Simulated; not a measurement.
# ZrNbSe3: the cost of one run

Computed with an electronic-structure code (DFT PBE, scalar-relativistic, plane waves, PAW, unless a step's input says otherwise).

1 further run of the same task is left out (set aside as unsound or not needed). Runs told in other sessions of the task aren't counted.

### 1 The structure to begin with

Symmetry: P-4m2, No. 115, tetragonal system. Conventional cell: a = 4.805 Å, b = 4.805 Å, c = 5.947 Å, α = 90.00°, β = 90.00°, γ = 90.00°. Zr (site symmetry -4m2) is surrounded by 6 Se at 2.66 to 2.97 Å. Nb (site symmetry -4m2) is surrounded by 8 Se at 3.02 to 3.40 Å. Around Se (site symmetry 2mm) lie 2 Zr at 2.66 Å and 2 Nb at 3.02 Å. Around Se (site symmetry -4m2) lie 2 Zr at 2.97 Å and 4 Se at 3.02 Å and 4 Nb at 3.40 Å.

Coordinates:

```xyz
5
Lattice="4.8050 0.0000 0.0000 0.0000 4.8050 0.0000 0.0000 0.0000 5.9472" Properties=species:S:1:pos:R:3 pbc="T T T"
Zr    0.0000    0.0000    2.9736
Nb    2.4025    2.4025    0.0000
Se    0.0000    2.4025    4.1222
Se    2.4025    0.0000    1.8249
Se    0.0000    0.0000    0.0000
```

Recipe of the guess: random cell by space group and Wyckoff sites (P-4m2, No. 115). The dimensions are guesses.

### 2 A first look at the guess

File input.yaml:

```yaml
crystal:
  lattice:
    - [4.80500342, 0.0, 0.0]
    - [0.0, 4.80500342, 0.0]
    - [0.0, 0.0, 5.9471652]
  atoms:
    - { symbol: Zr, position: [0.0, 0.0, 0.5] }
    - { symbol: Nb, position: [0.5, 0.5, 0.0] }
    - { symbol: Se, position: [0.0, 0.5, 0.69314403] }
    - { symbol: Se, position: [0.5, 0.0, 0.30685597] }
    - { symbol: Se, position: [0.0, 0.0, 0.0] }
basis:
  ecutwfc: 420
kpoints:
  mp_grid: { grid: [4, 4, 4] }
hamiltonian:
  xc: pbe
scf:
  occupations: { method: gaussian, width: 0.1 }
  lower_state_search: "off"
output:
  forces: true
  stress: true
  eigenvalues: true
```

The run is started by

```sh
> dft run input.yaml --threads 1 --pin off --max-ram 2560MiB --backend cpu --events-out ev --progress --plain --runs-dir out
```

What time and memory should one allow on 1 thread of Intel Xeon 6975P-C (Granite Rapids), shared host?

About 5.5 s, with a peak of 0.44 GiB.
